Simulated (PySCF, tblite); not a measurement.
# C8H10O2: geometry, infrared bands and NMR shifts

Wanted: the infrared bands and NMR shifts of C8H10O2 (`C=C/C=C(/C=C)C(=O)OC`), by calculation.

The runs use tblite 0.8.0 and PySCF 2.14.0, with density-fitted response routines of our own; the level of theory stands in each step. All values are computed, except where a source is named. Atoms count from 0, in the outputs and in this text.

## 1. The molecule as given

20 atoms, charge 0, multiplicity 1; geometry from: force field or distance geometry start.

Bonds of the start (Å): C0–C1 1.33, C1–C2 1.43, C2–C3 1.32, C3–C4 1.45, C4–C5 1.31, C3–C6 1.45, C6–O7 1.26, C6–O8 1.41, O8–C9 1.40, C0–H10 1.11, C0–H11 1.07, C1–H12 1.07, C2–H13 1.12, C4–H14 1.11, C5–H15 1.07, C5–H16 1.10, C9–H17 1.11, C9–H18 1.12, C9–H19 1.12.

## 2. Optimising the geometry with GFN2-xTB

What the job is given:

```
{"job": {"kind": "relax", "xc": "GFN2-xTB", "basis": "xTB"}, "charge": 0, "multiplicity": 1}
C     -2.473500    -2.759600    -0.207100
C     -1.368000    -2.021400    -0.136000
C     -1.506400    -0.606300    -0.287300
C     -0.558700     0.311900    -0.259200
C     -0.981700     1.690800    -0.441200
C     -0.205700     2.742400    -0.450100
C      0.816500    -0.098200    -0.025100
O      1.211200    -1.280300     0.155600
O      1.870700     0.836900     0.029000
C      3.208000     0.497900     0.251400
H     -3.437900    -2.248600    -0.390100
H     -2.471000    -3.827300    -0.094900
H     -0.477700    -2.586100     0.062700
H     -2.551100    -0.258200    -0.470900
H     -2.055000     1.920600    -0.615700
H      0.852700     2.780100    -0.293900
H     -0.679900     3.725100    -0.608800
H      3.260700    -0.467000     0.805500
H      3.764200     0.396100    -0.714700
H      3.777300     1.262000     0.842800
```

On the command line:

```
OMP_NUM_THREADS=1 python probes_run.py task.json out
```

One launch serves the whole session: the jobs run in the order shown.

Standard output:

```text
step      E/eV     max force
  0    -823.28578    5.100
  1    -823.57144    4.160
  2    -823.73498    0.947
  3    -823.78728    0.821
  4    -823.86377    0.687
  5    -823.90950    0.533
  6    -823.92639    0.361
  7    -823.93852    0.245
  8    -823.94619    0.248
  9    -823.95290    0.187
 10    -823.95787    0.136
 11    -823.96122    0.158
 12    -823.96375    0.142
 13    -823.96634    0.134
 14    -823.96893    0.135
 15    -823.97081    0.093
 16    -823.97179    0.074
 17    -823.97240    0.066
 18    -823.97313    0.071
 19    -823.97396    0.077
 20    -823.97470    0.068
 21    -823.97527    0.072
 22    -823.97578    0.071
 23    -823.97629    0.059
 24    -823.97675    0.049
 25    -823.97712    0.045
 26    -823.97743    0.050
 27    -823.97770    0.048
 28    -823.97794    0.041
 29    -823.97812    0.034
 30    -823.97829    0.035
 31    -823.97846    0.041
 32    -823.97866    0.046
 33    -823.97883    0.031
 34    -823.97894    0.024
 35    -823.97902    0.022
 36    -823.97908    0.023
 37    -823.97914    0.020
 38    -823.97920    0.019
 39    -823.97927    0.020
 40    -823.97934    0.028
 41    -823.97944    0.030
 42    -823.97960    0.039
 43    -823.97985    0.047
 44    -823.98022    0.051
 45    -823.98070    0.069
 46    -823.98135    0.084
 47    -823.98225    0.085
 48    -823.98356    0.114
 49    -823.98541    0.120
 50    -823.98731    0.268
 51    -823.98245    0.668
 52    -823.99134    0.211
 53    -823.99317    0.092
 54    -823.99613    0.124
 55    -823.99650    0.901
 56    -824.00282    0.103
 57    -824.00470    0.081
 58    -824.00592    0.559
 59    -824.00817    0.131
 60    -824.00920    0.086
 61    -824.01194    0.073
 62    -824.01293    0.071
 63    -824.01470    0.080
 64    -824.01589    0.085
 65    -824.01710    0.077
 66    -824.01833    0.088
 67    -824.01991    0.107
 68    -824.02143    0.263
 69    -824.02415    0.120
 70    -824.02864    0.191
 71    -824.03231    0.193
 72    -824.03624    0.139
 73    -824.03953    0.152
 74    -824.04073    0.448
 75    -824.04324    0.184
 76    -824.04452    0.142
 77    -824.04677    0.123
 78    -824.04826    0.144
 79    -824.04995    0.111
 80    -824.05152    0.084
 81    -824.05297    0.066
 82    -824.05402    0.061
 83    -824.05481    0.056
 84    -824.05532    0.085
 85    -824.05580    0.054
 86    -824.05620    0.049
 87    -824.05686    0.045
 88    -824.05730    0.047
 89    -824.05772    0.042
 90    -824.05789    0.025
 91    -824.05801    0.027
 92    -824.05818    0.029
 93    -824.05842    0.038
 94    -824.05870    0.035
 95    -824.05894    0.037
 96    -824.05915    0.040
 97    -824.05939    0.037
 98    -824.05967    0.046
 99    -824.05997    0.040
100    -824.06023    0.036
101    -824.06044    0.032
102    -824.06063    0.036
103    -824.06082    0.033
104    -824.06098    0.036
105    -824.06111    0.036
106    -824.06124    0.032
107    -824.06140    0.040
108    -824.06159    0.037
109    -824.06178    0.043
110    -824.06197    0.053
111    -824.06224    0.052
112    -824.06257    0.041
113    -824.06287    0.034
114    -824.06306    0.025
115    -824.06319    0.037
116    -824.06332    0.043
117    -824.06350    0.040
118    -824.06366    0.027
119    -824.06375    0.014
120    -824.06380    0.013
121    -824.06383    0.013
122    -824.06386    0.011
123    -824.06390    0.011
124    -824.06392    0.010
```

Along the way: (not every step is listed)

| step | energy from step 0 (eV) | largest force (eV/Å) |
| --- | --- | --- |
| 0 | 0.0000 | 5.0997 |
| 1 | -0.2857 | 4.1595 |
| 2 | -0.4492 | 0.9470 |
| 3 | -0.5015 | 0.8213 |
| 4 | -0.5780 | 0.6869 |
| 5 | -0.6237 | 0.5331 |
| 6 | -0.6406 | 0.3612 |
| 7 | -0.6527 | 0.2448 |
| 8 | -0.6604 | 0.2483 |
| 19 | -0.6882 | 0.0773 |
| 30 | -0.6925 | 0.0353 |
| 41 | -0.6937 | 0.0299 |
| 52 | -0.7056 | 0.2112 |
| 63 | -0.7289 | 0.0798 |
| 74 | -0.7550 | 0.4480 |
| 85 | -0.7700 | 0.0539 |
| 96 | -0.7734 | 0.0396 |
| 107 | -0.7756 | 0.0398 |
| 118 | -0.7779 | 0.0273 |
| 119 | -0.7780 | 0.0136 |
| 120 | -0.7780 | 0.0132 |
| 121 | -0.7781 | 0.0130 |
| 122 | -0.7781 | 0.0114 |
| 123 | -0.7781 | 0.0110 |
| 124 | -0.7781 | 0.0097 |

Close pairs (by a distance rule), those that changed most:

| bond | before (Å) | after (Å) | change (Å) |
| --- | --- | --- | --- |
| C6–O8 | 1.410 | 1.341 | -0.069 |
| C6–O7 | 1.259 | 1.205 | -0.054 |
| C3–C6 | 1.454 | 1.491 | +0.037 |
| C9–H19 | 1.121 | 1.089 | -0.033 |
| C2–H13 | 1.116 | 1.084 | -0.032 |
| C2–C3 | 1.320 | 1.352 | +0.032 |
| C0–H10 | 1.107 | 1.078 | -0.028 |
| C4–H14 | 1.111 | 1.083 | -0.028 |

The final coordinates are the input of the step that follows.

## 3. Vibrational analysis with GFN2-xTB

What the job is given:

```
{"job": {"kind": "ir", "xc": "GFN2-xTB", "basis": "xTB"}, "charge": 0, "multiplicity": 1}
C     -2.361655    -2.841346    -0.095061
C     -1.347543    -1.983541    -0.203655
C     -1.541123    -0.560439    -0.249146
C     -0.572901     0.378795    -0.341548
C     -0.908612     1.789370    -0.380823
C     -0.074096     2.786156    -0.661194
C      0.862313    -0.022267    -0.400790
O      1.328976    -0.838769    -1.154115
O      1.581636     0.639013     0.517322
C      2.970226     0.350776     0.591697
H     -3.383598    -2.502815    -0.034228
H     -2.206824    -3.905634    -0.064291
H     -0.333367    -2.348042    -0.276512
H     -2.569718    -0.223348    -0.189604
H     -1.952716     2.008834    -0.193784
H      0.967869     2.625020    -0.876271
H     -0.413953     3.807463    -0.686245
H      3.152986    -0.340843     1.416211
H      3.311051    -0.099199    -0.343180
H      3.485902     1.291495     0.777319
```

Standard output:

```text
mode    cm-1     km/mol
  1     -30.5      0.34
  2      27.7      2.03
  3      79.5      0.07
  4     108.7      0.58
  5     113.7      0.39
  6     156.4      2.35
  7     182.5      2.50
  8     209.7      0.30
  9     246.4      3.74
 10     333.8     15.17
 11     340.1      0.97
 12     422.0      0.06
 13     448.6      3.65
 14     547.8      4.45
 15     593.1      5.96
 16     646.7      0.49
 17     689.7      5.59
 18     742.2     15.82
 19     832.9     11.81
 20     865.7     11.38
 21     886.2      8.83
 22     895.0      8.90
 23     953.8     12.50
 24    1002.0      2.61
 25    1003.5      6.31
 26    1012.6     17.08
 27    1026.5     27.56
 28    1112.5    128.65
 29    1127.2     88.19
 30    1165.6     59.04
 31    1176.6     99.32
 32    1219.2     26.16
 33    1286.0      4.01
 34    1290.9     10.67
 35    1339.1     24.84
 36    1380.7     13.41
 37    1404.7      0.61
 38    1414.8      0.35
 39    1447.3      7.28
 40    1464.3      7.19
 41    1598.7     21.98
 42    1638.0      0.69
 43    1664.5      1.72
 44    1755.1    368.77
 45    2980.7     12.51
 46    2985.5     18.02
 47    3019.2     13.23
 48    3038.1     14.43
 49    3047.4     46.39
 50    3090.2      1.47
 51    3099.4     30.98
 52    3112.1      9.82
 53    3136.2     30.61
 54    3138.8     41.57
```

Which atoms move in the most intense modes:

| cm⁻¹ | km/mol | atoms |
| --- | --- | --- |
| 1112 | 128.7 | H17 30 %, C9 16 %, H18 15 %, C6 14 % |
| 1127 | 88.2 | H19 30 %, C9 18 %, H17 17 %, O8 14 % |
| 1166 | 59.0 | O8 20 %, H18 16 % |
| 1177 | 99.3 | C2 20 %, C6 14 %, H12 12 %, O8 12 % |
| 1755 | 368.8 | C6 63 %, O7 36 % |
| 3047 | 46.4 | H14 86 % |
| 3099 | 31.0 | H10 50 %, H12 26 %, H11 18 % |
| 3139 | 41.6 | H15 59 %, H16 30 % |

## 4. NMR shieldings: PBE0/pcSseg-1

Same as in step 3 but for these lines:

```diff
@@ -1,2 +1,2 @@
-{"job": {"kind": "ir", "xc": "GFN2-xTB", "basis": "xTB"}, "charge": 0, "multiplicity": 1}
+{"job": {"kind": "nmr", "xc": "PBE0", "basis": "pcSseg-1"}, "charge": 0, "multiplicity": 1}
 C     -2.361655    -2.841346    -0.095061
```

Level: GIAO PBE0/pcSseg-1 NMR shielding, non-relativistic, gas phase.

Standard output:

```text
coarse grid: 17064 points
cycle   1  E = -460.4367914793  dE =  1.603e+00  |g| = 9.005e-01  |ddm| = 4.185e+00
cycle   2  E = -460.1180261414  dE =  3.188e-01  |g| = 1.599e+00  |ddm| = 1.826e+00
cycle   3  E = -460.5769499228  dE = -4.589e-01  |g| = 2.990e-01  |ddm| = 1.351e+00
cycle   4  E = -460.5938620237  dE = -1.691e-02  |g| = 9.184e-02  |ddm| = 2.763e-01
cycle   5  E = -460.5952001826  dE = -1.338e-03  |g| = 2.748e-02  |ddm| = 6.572e-02
cycle   6  E = -460.5953711172  dE = -1.709e-04  |g| = 5.869e-03  |ddm| = 2.818e-02
cycle   7  E = -460.5953774337  dE = -6.317e-06  |g| = 3.269e-03  |ddm| = 8.079e-03
cycle   8  E = -460.5953802161  dE = -2.782e-06  |g| = 4.445e-04  |ddm| = 3.028e-03
final grid: 165800 points
cycle   9  E = -460.6767195921  dE = -3.563e-05  |g| = 1.316e-02  |ddm| = 4.320e-02
cycle  10  E = -460.6766857787  dE =  3.381e-05  |g| = 1.913e-02  |ddm| = 2.197e-02
cycle  11  E = -460.6767525993  dE = -6.682e-05  |g| = 2.890e-03  |ddm| = 1.379e-02
cycle  12  E = -460.6767541776  dE = -1.578e-06  |g| = 6.348e-04  |ddm| = 2.147e-03
cycle  13  E = -460.6767542538  dE = -7.618e-08  |g| = 1.466e-04  |ddm| = 5.712e-04
cycle  14  E = -460.6767542577  dE = -3.885e-09  |g| = 5.226e-05  |ddm| = 1.451e-04
cycle  15  E = -460.6767542583  dE = -6.572e-10  |g| = 1.557e-05  |ddm| = 6.539e-05
converged SCF energy = -460.6767542583

GIAO shielding tensors (ppm)
atom      isotropic    diamagn.    paramagn.     s11        s22        s33       span
  0 C       56.381     252.624    -196.243    -52.458     61.820    159.780    212.238
  1 C       44.226     254.554    -210.328    -72.005     38.644    166.039    238.043
  2 C       40.922     252.382    -211.461    -50.267     38.580    134.452    184.718
  3 C       45.039     260.117    -215.078    -42.046     42.015    135.147    177.193
  4 C       43.095     250.680    -207.584    -70.711     54.277    145.720    216.431
  5 C       60.626     255.586    -194.960    -47.666     62.289    167.254    214.920
  6 C       12.615     254.202    -241.587    -88.357     51.673     74.530    162.888
  7 O     -109.380     405.209    -514.589   -391.855   -248.886    312.602    704.457
  8 O      137.282     404.678    -267.396    -57.675    225.786    243.736    301.411
  9 C      136.451     243.522    -107.071    100.014    127.133    182.205     82.191
 10 H       25.995      30.350      -4.355     22.706     25.444     29.835      7.129
 11 H       26.024      28.534      -2.510     23.370     25.125     29.579      6.209
 12 H       24.401      33.421      -9.021     20.288     22.006     30.908     10.620
 13 H       25.311      34.703      -9.392     22.654     23.903     29.377      6.723
 14 H       25.162      31.827      -6.665     23.358     23.748     28.381      5.023
 15 H       26.152      33.292      -7.140     22.726     25.361     30.369      7.643
 16 H       26.041      28.050      -2.009     23.994     25.379     28.752      4.758
 17 H       28.240      28.962      -0.721     23.635     26.224     34.862     11.227
 18 H       26.329      29.039      -2.710     22.741     25.781     30.464      7.724
 19 H       28.116      28.067       0.049     23.515     26.890     33.943     10.428
```

It took 62 s on 1 thread of Arm Neoverse V2, shared host; peak memory 1 GiB.

Shifts follow as δ = σ(reference) − σ, with reference shieldings (ppm) from runs at the same level and on the same kind of geometry: 1H TMS 31.72, 13C TMS 186.9, 17O H2O 336.1. The references are single molecules in the gas phase, so shifts against H2O, NH3 or PH3 are not on the usual liquid scales. Atoms listed in one row are averaged.

| atoms | environment | σ (ppm) | δ (ppm) | δ scaled to CDCl3 |
| --- | --- | --- | --- | --- |
| C6 | ester carbonyl carbon | 12.6 | 174.3 | 168.2 |
| C2 | β carbon of a C=C–C=O unit | 40.9 | 146.0 | 140.6 |
| C4 | alkene CH | 43.1 | 143.8 | 138.5 |
| C1 | alkene CH | 44.2 | 142.7 | 137.4 |
| C3 | α carbon of a C=C–C=O unit | 45.0 | 141.9 | 136.6 |
| C0 | terminal =CH2 carbon | 56.4 | 130.5 | 125.5 |
| C5 | terminal =CH2 carbon | 60.6 | 126.3 | 121.4 |
| C9 | methyl carbon bonded to O | 136.5 | 50.5 | 47.3 |
| H12 | hydrogen on an alkene CH | 24.40 | 7.32 | 7.00 |
| H14 | hydrogen on an alkene CH | 25.16 | 6.55 | 6.28 |
| H13 | hydrogen on a β carbon of a C=C–C=O unit | 25.31 | 6.41 | 6.14 |
| H10 | hydrogen on a terminal =CH2 carbon | 26.00 | 5.72 | 5.50 |
| H11 | hydrogen on a terminal =CH2 carbon | 26.02 | 5.69 | 5.47 |
| H16 | hydrogen on a terminal =CH2 carbon | 26.04 | 5.68 | 5.46 |
| H15 | hydrogen on a terminal =CH2 carbon | 26.15 | 5.56 | 5.35 |
| H17, H18, H19 | hydrogen on a methyl carbon bonded to O | 27.56 | 4.16 | 4.02 |
| O7 | ester carbonyl oxygen | -109.4 | 445.5 | – |
| O8 | ester alkoxy oxygen | 137.3 | 198.8 | – |

The scaled column applies a straight-line fit of computed shieldings to shifts measured in CDCl3 (root-mean-square error 0.16 ppm for H, 1.9 ppm for C).

The run also stored atomic charges by several schemes (e):

| atoms | Mulliken | IAO | Hirshfeld | ESP fit |
| --- | --- | --- | --- | --- |
| C0 | -0.13 | -0.30 | -0.08 | -0.40 |
| C1 | -0.15 | -0.14 | -0.05 | -0.14 |
| C2 | -0.04 | -0.12 | -0.03 | -0.01 |
| C3 | -0.17 | -0.05 | -0.01 | -0.38 |
| C4 | -0.12 | -0.13 | -0.05 | 0.00 |
| C5 | -0.10 | -0.31 | -0.10 | -0.47 |
| C6 | 0.45 | 0.51 | 0.21 | 0.92 |
| O7 | -0.41 | -0.46 | -0.24 | -0.55 |
| O8 | -0.46 | -0.33 | -0.09 | -0.34 |
| C9 | -0.04 | -0.22 | -0.04 | -0.23 |

Mayer bond orders: C0–C1 1.88, C1–C2 1.12, C2–C3 1.69, C3–C4 1.11, C4–C5 1.91, C3–C6 0.94, C6–O7 1.92, C6–O8 1.11, O8–C9 0.87.

The fields below are evaluated on a grid from the run's orbitals.

Frontier orbitals at PBE0/pcSseg-1, with the share of their density that lies nearest to each atom:

| orbital | energy (eV) | lies on |
| --- | --- | --- |
| HOMO | -6.45 | 4 C atoms about 17 % each; C1, C4 about 7 % each |
| LUMO | -1.72 | C0, C2, C3 about 17 % each; C5 12 %; C1 7 % |

ELF in a plane through or near 11 of the atoms.

Values, 10 rows by 14 columns:
```
0.00 0.00 0.00 0.00 0.00 0.00 0.00 0.00 0.00 0.00 0.00 0.00 0.00 0.00
0.00 0.00 0.00 0.00 0.03 0.07 0.00 0.00 0.00 0.00 0.00 0.00 0.00 0.00
0.00 0.00 0.00 0.03 0.99 0.98 0.09 0.98 0.12 0.00 0.00 0.00 0.00 0.00
0.00 0.00 0.00 0.02 0.46 0.17 0.17 0.78 0.07 0.99 0.05 0.00 0.00 0.00
0.00 0.00 0.00 0.01 0.35 0.06 0.44 0.13 0.27 0.75 0.10 0.99 0.31 0.00
0.00 0.00 0.00 0.17 0.15 0.84 0.46 0.54 0.50 0.19 0.38 0.84 0.07 0.00
0.00 0.00 0.30 0.98 0.38 0.44 0.14 0.11 0.93 0.84 0.44 1.00 0.67 0.00
0.00 0.00 0.00 0.04 0.38 0.31 0.00 0.00 0.10 0.06 0.01 0.54 0.01 0.00
0.00 0.00 0.00 0.00 0.01 0.01 0.00 0.00 0.00 0.00 0.00 0.00 0.00 0.00
0.00 0.00 0.00 0.00 0.00 0.00 0.00 0.00 0.00 0.00 0.00 0.00 0.00 0.00
```
The map spans 13.7 Å across and 11.6 Å up, centred on the molecule. Atoms in the plane (x, y in Å): C0 (3.6, -0.6), C1 (2.3, -0.6), C2 (1.5, 0.6), C3 (0.2, 0.7), C4 (-0.5, 2.0), C5 (-1.8, 2.2), C9 (-2.5, -1.8), H10 (4.2, 0.3), H11 (4.2, -1.5), H13 (2.1, 1.5), H16 (-2.2, 3.2).

On the surface of density 0.002 e/bohr³ the electrostatic potential runs from -1.64 V near O7 to 0.96 V near H13.

## 5. Outcome

| quantity | value |
| --- | --- |
| strongest single infrared mode (GFN2-xTB) | 1755 cm⁻¹, 369 km/mol |
| zero-point energy (GFN2-xTB) | 97.9 kcal/mol |
| 13C shifts against TMS (PBE0/pcSseg-1) | 174.3, 146.0, 143.8, 142.7, 141.9, 130.5, 126.3, 50.5 ppm |
| 1H shifts against TMS (PBE0/pcSseg-1) | 7.32, 6.55, 6.41, 5.72, 5.69, 5.68, 5.56, 4.16 ppm |
| 17O shifts against H2O (PBE0/pcSseg-1) | 445.5, 198.8 ppm |
| surface potential, least and greatest | -1.64 V and 0.96 V |

What this shows: Over 124 steps the energy fell by 0.778 eV; of the bonded pairs, C6–O8 changed most, 1.410 to 1.341 Å. The lowest mode is imaginary (30i cm⁻¹), so the xTB geometry is not a minimum. The strongest single mode, at 1755 cm⁻¹, moves mainly C6 and O7. Unscaled tight-binding wavenumbers are off by several per cent, some by more. Its intensities can rank the bands wrongly. The most deshielded carbon is C6 (ester carbonyl carbon), at 174.3 ppm: it is a carbonyl in resonance with an O or N lone pair, the region of acids, esters and amides. At PBE0/pcSseg-1: The largest span, 704 ppm, is at O7, where the paramagnetic term is -515 ppm. At PBE0/pcSseg-1, counted by nearest atom on the grid, the HOMO lies on 4 C atoms about 17 % each; C1, C4 about 7 % each, the LUMO on C0, C2, C3 about 17 % each; C5 12 %.
